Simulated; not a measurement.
# Zr3SiF2: what a guessed cell relaxes into, part 4 of 4

The task: take a trial cell of Zr3SiF2 to zero force and stress.

DFT PBE, scalar-relativistic, plane waves, PAW. Earlier steps stand in the parts before.

### 6 Changing settings: mp_grid.grid [5, 5, 4]

The input, input.yaml:

```yaml
crystal:
  lattice:
    - [4.4946743959, 0.0, 0.0]
    - [0.0, 4.4946743959, 0.0]
    - [0.0, 0.0, 8.1550206154]
  atoms:
    - { symbol: Zr, position: [0.0, 0.0, 0.6455493001] }
    - { symbol: Zr, position: [0.0, 0.0, 0.3544506999] }
    - { symbol: Zr, position: [0.0, 0.0, 0.0], spin: 0.45 }
    - { symbol: Si, position: [0.5, 0.5, 0.0] }
    - { symbol: F, position: [0.5, 0.0, 0.0] }
    - { symbol: F, position: [0.0, 0.5, 0.0] }
basis:
  ecutwfc: 420
kpoints:
  mp_grid: { grid: [5, 5, 4] }
hamiltonian:
  xc: pbe
scf:
  occupations: { method: gaussian, width: 0.1 }
output:
  forces: true
  eigenvalues: true
  stress: true
magnetization:
  spin_polarized: true
```

Launch:

```
> dft run input.yaml --threads 1 --pin off --max-ram 2560MiB --backend cpu --events-out ev --progress --plain --runs-dir out
```

The log of the run:

```text
Warning: RAYON_NUM_THREADS=1 ignored (pool sized by the plan → 1); use --threads N
Engine: dft, x86_64-unknown-linux-gnu
Pseudopotentials: kind: paw
Pseudopotential: Zr, paw, valence charge 12, recommended cutoff 420 eV (normal), Zr.paw
Pseudopotential: Si, paw, valence charge 4, recommended cutoff 420 eV (normal), Si.paw
Pseudopotential: F, paw, valence charge 7, recommended cutoff 420 eV (normal), F.paw
Functional definition: PBE
  parameter kappa = 0.804
  parameter beta = 0.06672455060314922
  exchange = pbe_x(kappa = kappa, mu = beta*pi^2/3)
  correlation = pbe_c(beta = beta)
Crystal: 6 atoms, lattice volume = 164.749 Å³
Basis set: ecut = 420 eV, 3251 PW (Γ), exchange–correlation on 64×64×120 points (8 copies of the dense FFT grid, shifted against one another)
Bands: 34, of which v1, the nominal top of the filled ones, is band 27 counted from 1 (26 counted from 0)
Symmetry: 16 space group operations
Space group: P4/mmm (ITA 123), of the structure as read, at distance tolerance 5.5e-5 Å
Magnetic group: BNS 123.339 (UNI 999), of the structure as read, at distance tolerance 5.5e-5 Å
k-points: 18 of 100
Non-local potential: Zr, projectors of the file, l = 0: 3, l = 1: 2, l = 2: 2, l = 3: 2
Non-local potential: Si, projectors of the file, l = 0: 2, l = 1: 2, l = 2: 2
Non-local potential: F, projectors of the file, l = 0: 2, l = 1: 2, l = 2: 1
PAW form: soft (Blöchl's): semilocal exchange-correlation on the pseudo side does not see the compensation charge
PAW one-centre angular grid: Zr, 590 points (default); XC on 64 Gauss nodes
PAW one-centre angular grid: Si, 110 points (default); XC on 64 Gauss nodes
PAW one-centre angular grid: F, 110 points (default); XC on 64 Gauss nodes
Initial density: superposition of atomic densities (chi_scale 0.1, normalization cell, long waves of neutral atoms (reshape's long-wave potential 2.17 eV rms, cloud 2.32 Å wide))
Starting moments: Σ|m| = 0.45 μB on 1 of 6 sites
Initial wavefunctions: pseudopotential atomic-orbital guess
Functional: x = pbe(κ = 0.804, μ = 0.2195149727645171), c = pbe(β = 0.06672455060314922)
SCF iter   1: F=—  HF=-14850.939952 eV  |F-HF|=—  |Δ(HF+E_count)|=         —  Δρ=2.27e-1 (↑2.27e-1 ↓2.27e-1)  dr2=8.45e2  dr2_m=1.77e-2  M=0.116 μB ∫|m|=0.131 μB  β_m=0.30  ethr=3.10e-3  ⟨swp⟩=6.1  Hψ=4936  notcnv=0
Mixer restart at iter 1: flushing history
preconditioner: auto → Kerker (q_TF=auto, 2.265 Å⁻¹)  [metal: Δε(μ)=0.005 eV  Ē_g=3.218 eV  σ=0.100 eV  W_gap=0.03  n_scr=36 (ndim 8)  ℏωp=14.8 eV  f_vac=0.000  D(μ)=10.85/eV (n_scr^D=116)]
spin=Collinear: Kerker preconditioning applied to the charge; magnetization (m = ρ↑ − ρ↓) channel mixes plain (no charge-response kernel on spin).
SCF iter   2: F=—  HF=-14802.407771 eV  |F-HF|=—  |Δ(HF+E_count)|=    4.85e1  Δρ=6.30e-2 (↑6.30e-2 ↓6.29e-2)  dr2=2.93e1  dr2_m=8.34e-3  M=0.118 μB ∫|m|=0.138 μB  β_m=0.29  ethr=3.10e-3  ⟨swp⟩=5.2  Hψ=5136  notcnv=0  defer=42
SCF iter   3: F=—  HF=-14798.643805 eV  |F-HF|=—  |Δ(HF+E_count)|=    3.76e0  Δρ=3.12e-2 (↑3.12e-2 ↓3.12e-2)  dr2=1.36e1  dr2_m=3.53e-3  M=0.137 μB ∫|m|=0.155 μB  β_m=0.44  ethr=3.10e-3  ⟨swp⟩=3.8  Hψ=2593  notcnv=0  defer=25
SCF iter   4: F=—  HF=-14796.727084 eV  |F-HF|=—  |Δ(HF+E_count)|=    1.92e0  Δρ=1.52e-2 (↑1.46e-2 ↓1.52e-2)  dr2=2.40e0  dr2_m=9.67e-4  M=0.204 μB ∫|m|=0.233 μB  β_m=0.66  ethr=3.10e-3  ⟨swp⟩=4.4  Hψ=3296  notcnv=0  defer=17
SCF iter   5: F=—  HF=-14796.334633 eV  |F-HF|=—  |Δ(HF+E_count)|=   3.92e-1  Δρ=7.10e-3 (↑7.10e-3 ↓5.47e-3)  dr2=1.65e-1  dr2_m=1.16e-2  M=0.569 μB ∫|m|=0.598 μB  β_m=0.76  ethr=3.10e-3  ⟨swp⟩=3.1  Hψ=2390  notcnv=0  defer=18
SCF iter   6: F=—  HF=-14796.358792 eV  |F-HF|=—  |Δ(HF+E_count)|=   2.42e-2  Δρ=3.78e-3 (↑3.78e-3 ↓3.55e-3)  dr2=3.56e-2  dr2_m=1.35e-2  M=0.939 μB ∫|m|=0.982 μB  β_m=0.88  ethr=3.06e-4  ⟨swp⟩=2.3  Hψ=2287  notcnv=0  defer=24
SCF iter   7: F=—  HF=-14796.384054 eV  |F-HF|=—  |Δ(HF+E_count)|=         —  Δρ=2.49e-3 (↑2.49e-3 ↓1.34e-3)  dr2=1.73e-2  dr2_m=3.75e-3  M=1.446 μB ∫|m|=1.531 μB  β_m=0.88  ethr=6.58e-5  ⟨swp⟩=3.0  Hψ=2407  notcnv=0  defer=27
Mixer restart at iter 7: flushing history
SCF iter   8: F=—  HF=-14796.396278 eV  |F-HF|=—  |Δ(HF+E_count)|=   1.22e-2  Δρ=9.72e-4 (↑9.72e-4 ↓8.18e-4)  dr2=3.28e-3  dr2_m=7.68e-4  M=1.517 μB ∫|m|=1.629 μB  β_m=0.94  ethr=3.20e-5  ⟨swp⟩=2.2  Hψ=2103  notcnv=0  defer=29
SCF iter   9: F=—  HF=-14796.397878 eV  |F-HF|=—  |Δ(HF+E_count)|=   1.60e-3  Δρ=3.35e-4 (↑2.77e-4 ↓3.35e-4)  dr2=4.28e-4  dr2_m=8.10e-5  M=1.563 μB ∫|m|=1.698 μB  β_m=0.97  ethr=6.08e-6  ⟨swp⟩=2.3  Hψ=2185  notcnv=0  defer=29
SCF iter  10: F=—  HF=-14796.398351 eV  |F-HF|=—  |Δ(HF+E_count)|=   4.73e-4  Δρ=2.55e-4 (↑2.55e-4 ↓2.47e-4)  dr2=2.36e-4  dr2_m=2.78e-5  M=1.578 μB ∫|m|=1.721 μB  β_m=0.99  ethr=7.92e-7  ⟨swp⟩=2.4  Hψ=2176  notcnv=0  defer=29
SCF iter  11: F=—  HF=-14796.398468 eV  |F-HF|=—  |Δ(HF+E_count)|=   1.17e-4  Δρ=2.13e-4 (↑2.13e-4 ↓2.00e-4)  dr2=2.36e-4  dr2_m=1.70e-5  M=1.595 μB ∫|m|=1.740 μB  β_m=0.89  ethr=4.37e-7  ⟨swp⟩=2.1  Hψ=1926  notcnv=0  defer=28
SCF iter  12: F=—  HF=-14796.398512 eV  |F-HF|=—  |Δ(HF+E_count)|=   4.32e-5  Δρ=7.23e-5 (↑6.31e-5 ↓7.23e-5)  dr2=1.62e-5  dr2_m=3.82e-6  M=1.603 μB ∫|m|=1.750 μB  β_m=0.94  ethr=4.36e-7  ⟨swp⟩=2.1  Hψ=1684  notcnv=0  defer=28
SCF iter  13: F=—  HF=-14796.398292 eV  |F-HF|=—  |Δ(HF+E_count)|=   2.20e-4  Δρ=3.12e-5 (↑2.54e-5 ↓3.12e-5)  dr2=2.26e-6  dr2_m=9.41e-7  M=1.609 μB ∫|m|=1.756 μB  β_m=0.97  ethr=3.00e-8  ⟨swp⟩=2.5  Hψ=2260  notcnv=0  defer=28
SCF iter  14: F=—  HF=-14796.398300 eV  |F-HF|=—  |Δ(HF+E_count)|=   7.72e-6  Δρ=1.84e-5 (↑1.27e-5 ↓1.84e-5)  dr2=3.06e-6  dr2_m=2.01e-7  M=1.615 μB ∫|m|=1.761 μB  β_m=0.99  ethr=4.19e-9  ⟨swp⟩=3.0  Hψ=2313  notcnv=0  defer=28
SCF iter  15: F=—  HF=-14796.398300 eV  |F-HF|=—  |Δ(HF+E_count)|=   7.69e-7  Δρ=1.04e-5 (↑1.04e-5 ↓7.03e-6)  dr2=6.16e-7  dr2_m=5.72e-8  M=1.616 μB ∫|m|=1.762 μB  β_m=0.99  ethr=4.19e-9  ⟨swp⟩=2.2  Hψ=1706  notcnv=0  defer=28
SCF iter  16: F=—  HF=-14796.398301 eV  |F-HF|=—  |Δ(HF+E_count)|=   1.01e-7  Δρ=3.49e-6 (↑3.49e-6 ↓2.55e-6)  dr2=5.13e-8  dr2_m=6.79e-9  M=1.616 μB ∫|m|=1.762 μB  β_m=1.00  ethr=1.14e-9  ⟨swp⟩=2.2  Hψ=1729  notcnv=0  defer=28
SCF iter  17: F=—  HF=-14796.398301 eV  |F-HF|=—  |Δ(HF+E_count)|=   3.25e-8  Δρ=1.20e-6 (↑1.20e-6 ↓9.26e-7)  dr2=1.69e-8  dr2_m=1.88e-10  M=1.617 μB ∫|m|=1.762 μB  β_m=1.00  ethr=9.50e-11  ⟨swp⟩=3.2  Hψ=2405  notcnv=0  defer=28
SCF iter  18: F=-14796.398301 eV  HF=-14796.398301 eV  |F-HF|=7.09e-11  |Δ(HF+E_count)|=   3.22e-9  Δρ=3.10e-7 (↑3.02e-7 ↓3.10e-7)  dr2=9.89e-10  dr2_m=2.77e-11  M=1.617 μB ∫|m|=1.762 μB  ethr=3.13e-11  ⟨swp⟩=9.1  Hψ=5513  notcnv=0
SCF 1 converged in 18 iterations: F = -14796.398301 eV  dr2 = 9.89e-10
SCF converged after 18 iterations
Magnetization: 1.6167 μB (27.8084 up, 26.1916 down)
Absolute magnetization: 1.7676 μB (∫|ρ↑−ρ↓|, with the PAW one-centre terms)
Spin contamination: 0.0412 ħ² per cell (⟨S²⟩ above its minimum at these occupations)
Per-site moments (μB) at R_I (Å): [(0.018893187017091532, 0.9792399728698464), (0.01889318701709153, 0.9792399728698464), (0.3953777479813331, 0.927026594154375), (0.07842127518385358, 0.927026594154375), (0.06639142978110545, 0.927026594154375), (0.0663914297811054, 0.927026594154375)]
Free energy (F): -14796.398301 eV
Harris-Foulkes:  -14796.398301 eV  (|F-HF|=7.09e-11)
Internal energy: -14796.370945 eV  (E = F + TS)
E sigma→0 (E₀):  -14796.384623 eV
Entropy (-TS):   -0.027355 eV (-4.559 meV/atom)
Fermi energy:    6.541284 eV
--- Per-component energies (eV) ---
  E_band       = -657.878822
  E_kinetic    = 1447.522180
  E_local      = -5395.588595  (includes V_loc(G=0)·N_el)
  E_nonlocal   = 421.476886
  E_hartree    = 2029.786639
  E_xc         = -692.256431
  E_vxc        = -814.040128  (∫ρ·V_xc dr)
  E_paw        = -9776.677098  (= ΣΔE_a)
  E_vpaw       = -376.827309  (= ΣTr[D̂ρ^β])
  E_aug_tail   = 0.004180  (compensation charges beyond the density's cutoff)
  E_ewald      = -2830.638707
  E_smearing   = -0.027355  (= −TS)
  E_closure    = -0.000000  (closes the sum)
  Σ components = -14796.398301   (vs F -14796.398301, Δ=0.00e0)
--- Forces (eV/Å), atoms counted from 1 ---
  atom   1  Zr     0.00000000     0.00000000     0.01083487
  atom   2  Zr     0.00000000     0.00000000    -0.01083487
  atom   3  Zr    -0.00000000     0.00000000     0.00000000
  atom   4  Si     0.00000000     0.00000000     0.00000000
  atom   5  F      0.00000000     0.00000000     0.00000000
  atom   6  F      0.00000000     0.00000000     0.00000000
  max |Σ_I F_I| component: 3.00e-29 eV/Å
--- Stress (GPa, compression-positive) ---
       -0.021779       0.000000       0.000000
        0.000000      -0.021779       0.000000
        0.000000       0.000000       0.196909
  P = ⅓ Tr σ = 0.0511 GPa (0.511 kbar)
--- Band table (eV; the first three rows and the last of 36) ---
  k-point 0 ↑: bands = ["-43.3560", "-42.6769", "-42.1944", "-21.6426", "-21.6426", "-21.5258", "-21.3433", "-20.7997", "-20.7997", "-20.4394", "-20.4394", "-19.8123", "-19.6678", "-19.0089", "-2.4038", "-2.4038", "-1.0437", "-1.0437", "-1.0250", "-0.4777", "-0.3275", "3.8603", "4.8822", "5.4306", "5.8664", "6.0702", "6.0702", "6.1172", "6.1172", "6.1957", "7.7457", "7.8505", "8.5069", "8.8713"]
  k-point 1 ↑: bands = ["-43.3554", "-42.6789", "-42.1930", "-21.7073", "-21.6422", "-21.6422", "-21.1159", "-20.8013", "-20.8013", "-20.4381", "-20.4381", "-19.8129", "-19.6678", "-19.0586", "-2.4037", "-2.4037", "-1.0436", "-1.0436", "-1.0308", "-0.4779", "-0.3198", "4.0077", "4.8888", "5.5199", "5.5199", "5.8155", "5.8713", "6.2274", "6.9452", "6.9452", "7.6649", "7.8156", "7.9025", "7.9973"]
  k-point 2 ↑: bands = ["-43.3547", "-42.6808", "-42.1917", "-21.8008", "-21.6418", "-21.6418", "-20.9727", "-20.8029", "-20.8029", "-20.4369", "-20.4369", "-19.8137", "-19.6678", "-19.1118", "-2.4035", "-2.4035", "-1.0435", "-1.0435", "-1.0366", "-0.4779", "-0.3123", "4.0855", "5.2313", "5.3208", "5.3208", "5.8762", "6.1839", "6.2615", "7.1242", "7.2332", "7.5861", "7.5995", "7.5995", "7.7827"]
  k-point 17 ↓: bands = ["-42.9438", "-42.6601", "-42.1665", "-21.7238", "-21.7104", "-21.7078", "-20.7673", "-20.7673", "-20.7042", "-20.3950", "-20.3950", "-19.1220", "-18.7527", "-18.7421", "-4.1815", "-2.3502", "-2.1518", "-1.1416", "-0.8063", "-0.7559", "3.4342", "5.3853", "5.4950", "5.5096", "5.9254", "6.1941", "6.7624", "6.8908", "7.1044", "7.3251", "7.4845", "8.0098", "8.2777", "8.4761"]
```

Wall time 47 s (1 thread of AMD EPYC 7R43 (Zen 3), shared host); peak memory 0.57 GiB.

| run | ending | energy change | pressure (GPa) | gap (eV) | abs. moment (μB) | force (eV/Å) | cycles | time |
| --- | --- | --- | --- | --- | --- | --- | --- | --- |
| step 5 | converged | 0 | 0.0 | 0.00 | 1.61 | 0.00 | - | 14 min |
| variant | converged | -5.6 meV/atom | 0.1 | 0.00 | 1.77 | 0.01 | 18 | 47 s |

Changing the k-point mesh moves the energy by -5.6 meV/atom, and the absolute moment goes from 1.61 to 1.77 μB. Sampling errors of the energy have no fixed sign. The variant is not converged in its settings.

### 7 Results

What follows sums up all 4 parts. Changes of volume or cell count from the first structure of part 1.

| quantity | value |
| --- | --- |
| symmetry at the end (tolerance 0.05 Å) | space group P4/mmm (No. 123) |
| conventional cell | a = 4.495 Å, b = 4.495 Å, c = 8.155 Å, α = 90.00°, β = 90.00°, γ = 90.00° |
| volume | 27.46 Å³/atom |
| energy over the elements (uncorrected; H, N, O, F and Cl as molecules) | +0.36 eV/atom |
| gap on the mesh | none (metal) |
| total moment | 1.46 μB/cell |

In words: The space group P4/mmm (No. 123) is kept, and the volume per atom grows by 52.4 % from the first guess. The formation energy is positive, so the separate elements lie lower. No finished test with a distortion of lower symmetry is shown, so the end may be a saddle point. Other magnetic orders were not searched.
